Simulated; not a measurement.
**Cl2Ge2H4: molecular dynamics**

Purpose: to follow the molecule's vibrations and see whether its bonds hold. The start is relaxed first. Runs: 150 steps of 0.5 fs at constant energy (fourth-order Milne integrator), with velocities drawn for 500 K; 150 steps of 0.25 fs under a Nosé-Hoover thermostat at 400 K. SMILES of the start: [Cl][GeH]([Cl])[GeH3].

Program: an electronic-structure code. Level of theory: RKS PBE0/def2-SVP. These are calculated values, not measurements.

**1. Starting point**

Bond lengths: Ge1–H2 1.550 Å, Ge1–Ge3 2.400 Å, Ge3–H4 1.550 Å, Ge3–H5 1.550 Å, Ge3–H6 1.550 Å, Ge1–Cl7 2.218 Å, Ge1–Cl8 2.218 Å. Angles: H2–Ge1–Ge3 109.4°, H2–Ge1–Cl7 109.5°, H2–Ge1–Cl8 109.5°, Ge3–Ge1–Cl7 109.5°, Ge3–Ge1–Cl8 109.5°, Cl7–Ge1–Cl8 109.5°, Ge1–Ge3–H4 109.5°, Ge1–Ge3–H5 109.5°, Ge1–Ge3–H6 109.5°, H4–Ge3–H5 109.4°, H4–Ge3–H6 109.4°, H5–Ge3–H6 109.4°.

As a file:

```xyz
8

Ge    0.0000    0.0000    0.0000
H     0.0000    0.0000    1.5500
Ge    2.2632    0.0000   -0.7992
H     2.7487   -1.4611   -0.9782
H     2.3309    0.7367   -2.1612
H     3.1736    0.7244    0.2250
Cl   -1.0456    1.8115   -0.7393
Cl   -1.0456   -1.8115   -0.7393
```

**2. Preparing the start**

File input.yaml:

```yaml
crystal:
  periodic: [false, false, false]
  atoms:
    - { symbol: Ge, position_ang: [0.0, 0.0, 0.0] }
    - { symbol: H, position_ang: [0.0, 0.0, 1.55] }
    - { symbol: Ge, position_ang: [2.2632, 0.0, -0.7992] }
    - { symbol: H, position_ang: [2.7487, -1.4611, -0.9782] }
    - { symbol: H, position_ang: [2.3309, 0.7367, -2.1612] }
    - { symbol: H, position_ang: [3.1736, 0.7244, 0.225] }
    - { symbol: Cl, position_ang: [-1.0456, 1.8115, -0.7393] }
    - { symbol: Cl, position_ang: [-1.0456, -1.8115, -0.7393] }
basis:
  gaussian: { orbitals: def2-SVP }
hamiltonian:
  xc: pbe0
relax:
  f_tol: 0.02
  max_steps: 40
```

Command:

```sh
$ dft run input.yaml --threads 2 --pin off --max-ram 3072MiB --backend cpu --events-out ev --progress --plain --runs-dir out
```

Standard output (excerpt; [...] marks lines left out):

```text
Warning: RAYON_NUM_THREADS=2 ignored (pool sized by the plan → 2); use --threads N
[...]
Functional definition: PBE0
[...]
1235 factors; integrals over basis functions are off by at most 3.8e-4 eV
[...]
mean field -138104.75770189 eV, -5075.2562347775 hartree, gradient 1.2e-5 eV, S^2 0.000000; 0 other end points of the search recorded, 0 dependent functions left out
[...]
reference -138104.75772968 eV, -5075.2562357988 hartree; 51, 51 occupied and 69, 69 virtual orbitals, 1235 factors
relax step   1: F+E_penalty+E_count = -138104.75770189 eV  Δ(F+E_penalty+E_count) = +0.000e0 eV  max|allowed force component| = 7.830e-1 eV/Å  Δτ_max = 0.0000 Å  (26 SCF iters, accepted)
[...]
relax step   3: F+E_penalty+E_count = -138104.86147845 eV  Δ(F+E_penalty+E_count) = -1.939e-2 eV  max|allowed force component| = 1.122e-1 eV/Å  Δτ_max = 0.0531 Å  (24 SCF iters, accepted)
[...]
relax step   5: F+E_penalty+E_count = -138104.87301291 eV  Δ(F+E_penalty+E_count) = +3.423e-4 eV  max|allowed force component| = 3.236e-1 eV/Å  Δτ_max = 0.1927 Å  (26 SCF iters, rejected (line search))
[...]
relax step   7: F+E_penalty+E_count = -138104.88011197 eV  Δ(F+E_penalty+E_count) = -4.025e-3 eV  max|allowed force component| = 1.245e-1 eV/Å  Δτ_max = 0.0972 Å  (23 SCF iters, accepted)
[...]
relax step   9: F+E_penalty+E_count = -138104.88404689 eV  Δ(F+E_penalty+E_count) = -2.346e-3 eV  max|allowed force component| = 6.943e-3 eV/Å  Δτ_max = 0.0475 Å  (24 SCF iters, accepted)
[...]
relax step  10: F+E_penalty+E_count = -138104.88491399 eV  Δ(F+E_penalty+E_count) = -8.671e-4 eV  max|allowed force component| = 2.577e-2 eV/Å  Δτ_max = 0.0652 Å  (23 SCF iters, accepted)
[...]
relax step  11: F+E_penalty+E_count = -138104.88501582 eV  Δ(F+E_penalty+E_count) = -1.018e-4 eV  max|allowed force component| = 1.740e-2 eV/Å  Δτ_max = 0.0312 Å  (24 SCF iters, accepted)
1235 factors; integrals over basis functions are off by at most 3.6e-4 eV
mean field -138104.88501582 eV, -5075.2609134781 hartree, gradient 5.4e-5 eV, S^2 0.000000; 1 other end points of the search recorded, 0 dependent functions left out
[...]
reference -138104.88504317 eV, -5075.2609144832 hartree; 51, 51 occupied and 69, 69 virtual orbitals, 1235 factors
Total energy: -138104.88504317 eV, -5075.2609144832 hartree
Atom 0 at     0.031257    -0.032129     0.041744 Å, force     0.001602     0.017404     0.007431 eV/Å
Atom 1 at    -0.189254    -0.308404     1.537925 Å, force    -0.009329    -0.005312    -0.006758 eV/Å
Atom 2 at     2.295978    -0.008843    -0.818036 Å, force     0.011250    -0.016592    -0.004025 eV/Å
Atom 3 at     2.933242    -1.387464    -0.576589 Å, force    -0.005913     0.016619    -0.007218 eV/Å
Atom 4 at     2.219555     0.293963    -2.320105 Å, force     0.002934    -0.003229     0.003124 eV/Å
Atom 5 at     3.101348     1.079445    -0.090271 Å, force    -0.009674    -0.003092    -0.000789 eV/Å
Atom 6 at    -0.872116     1.893217    -0.371965 Å, force     0.003153    -0.016254     0.000022 eV/Å
Atom 7 at    -1.094810    -1.529786    -1.044902 Å, force     0.005976     0.010455     0.008213 eV/Å
Dipole moment:     0.484053    -0.068692     0.184417 e Å
```

Wall time 47 s (2 threads of Arm Neoverse V2, shared host); peak memory 0.34 GiB.

Relaxation path:

```tsv
step	energy from step 1 (eV)	largest force component (eV/Å)
1	0.0000	0.7830
2	-0.0844	0.3621
3	-0.1038	0.1122
4	-0.1157	0.0735
5x	-0.1153	0.3236
6	-0.1184	0.1512
7	-0.1224	0.1245
8	-0.1240	0.0875
9	-0.1263	0.0069
10	-0.1272	0.0258
11	-0.1273	0.0174
```

Step 1 is the start. 1 step was tried and not accepted (marked x).

After: Bond lengths: Ge1–H2 1.537 Å, Ge1–Ge3 2.423 Å, Ge3–H4 1.538 Å, Ge3–H5 1.534 Å, Ge3–H6 1.537 Å, Ge1–Cl7 2.167 Å, Ge1–Cl8 2.166 Å. Angles: H2–Ge1–Ge3 118.8°, H2–Ge1–Cl7 106.6°, H2–Ge1–Cl8 106.8°, Ge3–Ge1–Cl7 108.3°, Ge3–Ge1–Cl8 108.3°, Cl7–Ge1–Cl8 107.6°, Ge1–Ge3–H4 108.8°, Ge1–Ge3–H5 107.6°, Ge1–Ge3–H6 109.2°, H4–Ge3–H5 110.6°, H4–Ge3–H6 110.1°, H5–Ge3–H6 110.5°.

**3. Run 1**

150 steps of 0.5 fs at constant energy (fourth-order milne integrator), with velocities drawn for 500 K, from the relaxed start.

File input.yaml:

```yaml
crystal:
  periodic: [false, false, false]
  atoms:
    - { symbol: Ge, position_ang: [0.031257, -0.032129, 0.041744] }
    - { symbol: H, position_ang: [-0.189254, -0.308404, 1.537925] }
    - { symbol: Ge, position_ang: [2.295978, -0.008843, -0.818036] }
    - { symbol: H, position_ang: [2.933242, -1.387464, -0.576589] }
    - { symbol: H, position_ang: [2.219555, 0.293963, -2.320105] }
    - { symbol: H, position_ang: [3.101348, 1.079445, -0.090271] }
    - { symbol: Cl, position_ang: [-0.872116, 1.893217, -0.371965] }
    - { symbol: Cl, position_ang: [-1.09481, -1.529786, -1.044902] }
basis:
  gaussian: { orbitals: def2-SVP }
hamiltonian:
  xc: pbe0
md:
  timestep: 0.5
  n_steps: 150
  ensemble: nve_milne
  temperature: 500.0
  initial_velocities: maxwell_boltzmann
  seed: 520263
```

Command:

```sh
$ dft run input.yaml --threads 2 --pin off --max-ram 3072MiB --backend cpu --events-out ev --progress --plain --runs-dir out
```

Standard output (excerpt; [...] marks lines left out):

```text
Warning: RAYON_NUM_THREADS=2 ignored (pool sized by the plan → 2); use --threads N
[...]
[... 1 set-up line as earlier in the session ...]
[...]
1237 factors; integrals over basis functions are off by at most 3.5e-4 eV
[...]
mean field -138104.88501412 eV, -5075.2609134155 hartree, gradient 1.3e-5 eV, S^2 0.000000; 0 other end points of the search recorded, 0 dependent functions left out
[...]
reference -138104.88504137 eV, -5075.2609144172 hartree; 51, 51 occupied and 69, 69 virtual orbitals, 1237 factors
md step     0: t =     0.00 fs  T =   500.0 K  F+E_penalty+E_count = -138104.88501412 eV  E_kin = 0.387780 eV  conserved = -138104.49723412 eV  (25 SCF iters)
[...]
md step    18: t =     9.00 fs  T =   327.2 K  F+E_penalty+E_count = -138104.75097500 eV  E_kin = 0.253756 eV  conserved = -138104.49721907 eV  (25 SCF iters)
[...]
md step    36: t =    18.00 fs  T =   193.6 K  F+E_penalty+E_count = -138104.64740833 eV  E_kin = 0.150156 eV  conserved = -138104.49725254 eV  (27 SCF iters)
[...]
md step    54: t =    27.00 fs  T =   203.0 K  F+E_penalty+E_count = -138104.65465171 eV  E_kin = 0.157415 eV  conserved = -138104.49723670 eV  (22 SCF iters)
[...]
md step    72: t =    36.00 fs  T =   323.4 K  F+E_penalty+E_count = -138104.74804898 eV  E_kin = 0.250818 eV  conserved = -138104.49723118 eV  (27 SCF iters)
md step    73: t =    36.50 fs  T =   352.5 K  F+E_penalty+E_count = -138104.77062514 eV  E_kin = 0.273378 eV  conserved = -138104.49724690 eV  (26 SCF iters)
md step    74: t =    37.00 fs  T =   380.1 K  F+E_penalty+E_count = -138104.79201450 eV  E_kin = 0.294775 eV  conserved = -138104.49723967 eV  (26 SCF iters)
```

**4. More of the same log: dynamics from the start**

The log, continued (excerpt; [...] marks lines left out):

```text
md step    75: t =    37.50 fs  T =   401.1 K  F+E_penalty+E_count = -138104.80830293 eV  E_kin = 0.311085 eV  conserved = -138104.49721805 eV  (26 SCF iters)
[...]
md step    94: t =    47.00 fs  T =   278.9 K  F+E_penalty+E_count = -138104.71351420 eV  E_kin = 0.216294 eV  conserved = -138104.49721982 eV  (25 SCF iters)
[...]
md step   113: t =    56.50 fs  T =   137.4 K  F+E_penalty+E_count = -138104.60376026 eV  E_kin = 0.106523 eV  conserved = -138104.49723699 eV  (24 SCF iters)
[...]
md step   132: t =    66.00 fs  T =   200.1 K  F+E_penalty+E_count = -138104.65244499 eV  E_kin = 0.155202 eV  conserved = -138104.49724278 eV  (23 SCF iters)
[...]
md step   149: t =    74.50 fs  T =   234.5 K  F+E_penalty+E_count = -138104.67913928 eV  E_kin = 0.181900 eV  conserved = -138104.49723894 eV  (23 SCF iters)
[...]
md step   150: t =    75.00 fs  T =   256.6 K  F+E_penalty+E_count = -138104.69623312 eV  E_kin = 0.198985 eV  conserved = -138104.49724789 eV  (27 SCF iters)
Total energy: -138104.69626078 eV, -5075.2539768584 hartree
Atom 0 at     0.060952     0.062156     0.056580 Å, force    -0.299582    -0.059213     0.796753 eV/Å
Atom 1 at    -0.156373    -0.329962     1.582188 Å, force     0.149892     0.274212    -0.754206 eV/Å
Atom 2 at     2.304058    -0.118728    -0.833608 Å, force     0.078742    -1.607539     0.092142 eV/Å
Atom 3 at     2.940435    -1.325884     0.019485 Å, force    -0.382313     0.791210    -0.478675 eV/Å
Atom 4 at     2.157072    -0.628014    -2.292287 Å, force    -0.038762     0.158239     0.245123 eV/Å
Atom 5 at     3.210887     1.062630    -0.800278 Å, force     0.416254     0.754614     0.150789 eV/Å
Atom 6 at    -1.098151     1.858152    -0.304569 Å, force     0.256201     0.029875     0.056454 eV/Å
Atom 7 at    -0.948647    -1.437205    -1.109600 Å, force    -0.180433    -0.341398    -0.108381 eV/Å
Dipole moment:     0.502691     0.019497     0.176923 e Å
```

It took 10 min on 2 threads of Arm Neoverse V2, shared host; peak memory 0.34 GiB.

**5. What the atoms did**

One step in 6; energies are changes from step 0:

```tsv
time (fs)	T (K)	potential energy change (meV/atom)	total energy change (meV/atom)
0.0	500	0.0	0.00
3.0	342	15.3	0.00
6.0	376	12.0	0.00
9.0	327	16.8	0.00
12.0	195	29.6	0.00
15.0	313	18.1	0.00
18.0	194	29.7	0.00
21.0	233	25.9	0.00
24.0	302	19.2	0.00
27.0	203	28.8	0.00
30.0	369	12.7	0.00
33.0	332	16.3	0.00
36.0	323	17.1	0.00
39.0	396	10.0	0.00
42.0	218	27.3	0.00
45.0	277	21.6	0.00
48.0	216	27.5	0.00
51.0	115	37.3	0.00
54.0	236	25.6	0.00
57.0	119	36.9	0.00
60.0	214	27.7	0.00
63.0	283	21.1	0.00
66.0	200	29.1	0.00
69.0	359	13.7	0.00
72.0	256	23.7	0.00
75.0	257	23.6	0.00
```

time (fs), T (K) and a bar:
```
      0.0        500 ##############################
      3.5        323 ################
      6.5        391 #####################
     10.0        259 ###########
     13.0        225 ########
     16.5        287 #############
     19.5        159 ###
     23.0        319 ###############
     26.0        213 #######
     29.5        339 #################
     32.5        359 ###################
     36.0        323 ################
     39.0        396 ######################
     42.5        207 #######
     45.5        293 #############
     49.0        143 #
     52.0        168 ###
     55.5        187 #####
     58.5        125 
     62.0        304 ##############
     65.0        193 #####
     68.5        344 ##################
     71.5        283 #############
     75.0        257 ###########
```

**6. Frames from the trajectory**

Positions (Å) and forces (eV/Å):

```xyz
8
time_fs=9.5 T=293 dE=0.1604
Ge    0.031   -0.022    0.056   -0.032    0.217    0.559
H    -0.157   -0.286    1.609   -0.009    0.038   -0.761
Ge    2.312   -0.017   -0.824   -0.456   -1.607   -0.170
H     2.767   -1.486   -0.358   -0.142    0.837   -0.484
H     2.086    0.075   -2.364    0.263   -0.032    0.391
H     3.335    0.953   -0.287    0.107    0.478    0.174
Cl   -0.912    1.895   -0.368    0.027   -0.144    0.054
Cl   -1.087   -1.525   -1.068    0.242    0.214    0.238
8
time_fs=19.0 T=158 dE=0.2655
Ge    0.031   -0.007    0.071    0.136    0.615   -1.506
H    -0.185   -0.303    1.504   -0.203   -0.252    1.083
Ge    2.324   -0.034   -0.829   -0.102    1.105    0.152
H     2.671   -1.388   -0.368    0.626   -1.227    0.446
H     2.119   -0.126   -2.321   -0.004    0.149   -0.520
H     3.470    1.007   -0.455   -0.903   -0.472   -0.062
Cl   -0.951    1.892   -0.363    0.094   -0.206    0.113
Cl   -1.073   -1.515   -1.085    0.357    0.288    0.293
8
time_fs=28.0 T=238 dE=0.2033
Ge    0.031    0.010    0.078   -0.255   -0.262    0.242
H    -0.265   -0.376    1.597    0.254    0.310   -0.807
Ge    2.331   -0.052   -0.835   -0.745   -2.164   -0.346
H     2.832   -1.498   -0.308   -0.190    1.080   -0.253
H     2.187   -0.216   -2.381   -0.061    0.159    0.396
H     3.281    1.042   -0.532    0.537    0.775    0.412
Cl   -0.985    1.886   -0.356    0.174   -0.144    0.125
Cl   -1.052   -1.500   -1.095    0.285    0.247    0.230
8
time_fs=37.5 T=401 dE=0.0767
Ge    0.030    0.028    0.081    0.180   -0.275   -0.776
H    -0.248   -0.332    1.530    0.014    0.025    0.333
Ge    2.332   -0.082   -0.842   -0.247    1.025    0.364
H     3.056   -1.279   -0.252    0.082   -0.317    0.124
H     2.205   -0.193   -2.362   -0.023   -0.005   -0.048
H     3.107    1.228   -0.439   -0.274   -0.481   -0.184
Cl   -1.018    1.876   -0.346    0.203   -0.005    0.070
Cl   -1.024   -1.478   -1.100    0.064    0.034    0.116
8
time_fs=47.0 T=279 dE=0.1715
Ge    0.031    0.042    0.077    0.450   -0.411   -0.464
H    -0.192   -0.237    1.560   -0.048   -0.077    0.212
Ge    2.331   -0.106   -0.845   -0.526    1.367    0.758
H     3.218   -1.151   -0.192   -0.018   -0.356    0.035
H     2.206   -0.176   -2.352    0.045   -0.139   -0.284
H     2.861    1.295   -0.400    0.137   -0.298   -0.264
Cl   -1.045    1.866   -0.334    0.189    0.153   -0.027
Cl   -0.994   -1.455   -1.102   -0.230   -0.239    0.033
8
time_fs=56.0 T=161 dE=0.2628
Ge    0.036    0.050    0.070    0.388   -0.390    0.679
H    -0.145   -0.172    1.631    0.032   -0.041   -0.760
Ge    2.324   -0.119   -0.842    0.039   -0.195    0.081
H     3.292   -1.186   -0.155   -0.761    0.523   -0.398
H     2.244   -0.258   -2.394    0.003   -0.108    0.477
H     2.803    1.276   -0.504    0.507    0.451    0.030
Cl   -1.067    1.859   -0.323    0.195    0.199   -0.079
Cl   -0.971   -1.439   -1.103   -0.403   -0.440   -0.030
8
time_fs=65.5 T=190 dE=0.2405
Ge    0.047    0.056    0.065    0.444    0.255   -1.048
H    -0.124   -0.197    1.512   -0.178   -0.295    1.084
Ge    2.314   -0.124   -0.837   -0.278    2.391   -0.260
H     3.096   -1.176   -0.180    0.654   -0.993    0.827
H     2.261   -0.437   -2.315   -0.185   -0.060   -0.433
H     3.020    1.309   -0.670   -0.332   -0.928   -0.030
Cl   -1.085    1.857   -0.314    0.231    0.127   -0.036
Cl   -0.956   -1.432   -1.105   -0.356   -0.499   -0.104
8
time_fs=75.0 T=257 dE=0.1888
Ge    0.061    0.062    0.057   -0.300   -0.059    0.797
H    -0.156   -0.330    1.582    0.150    0.274   -0.754
Ge    2.304   -0.119   -0.834    0.079   -1.607    0.092
H     2.940   -1.326    0.019   -0.382    0.791   -0.479
H     2.157   -0.628   -2.292   -0.039    0.158    0.245
H     3.211    1.063   -0.800    0.416    0.755    0.151
Cl   -1.098    1.858   -0.305    0.256    0.030    0.057
Cl   -0.949   -1.437   -1.110   -0.180   -0.341   -0.108
```

On run 1: The temperature starts at 500 K and averages 241 K in the second half, where it ranges from 102 to 412 K. About half is expected from a start at a minimum: kinetic energy passes into potential energy until both shares match. The total energy strays from its start by at most 0.00 meV/atom, under 0.1 % of the mean kinetic energy, so a step of 0.5 fs is short enough over this time. The bonds all hold.

[end of part 1 of 2]
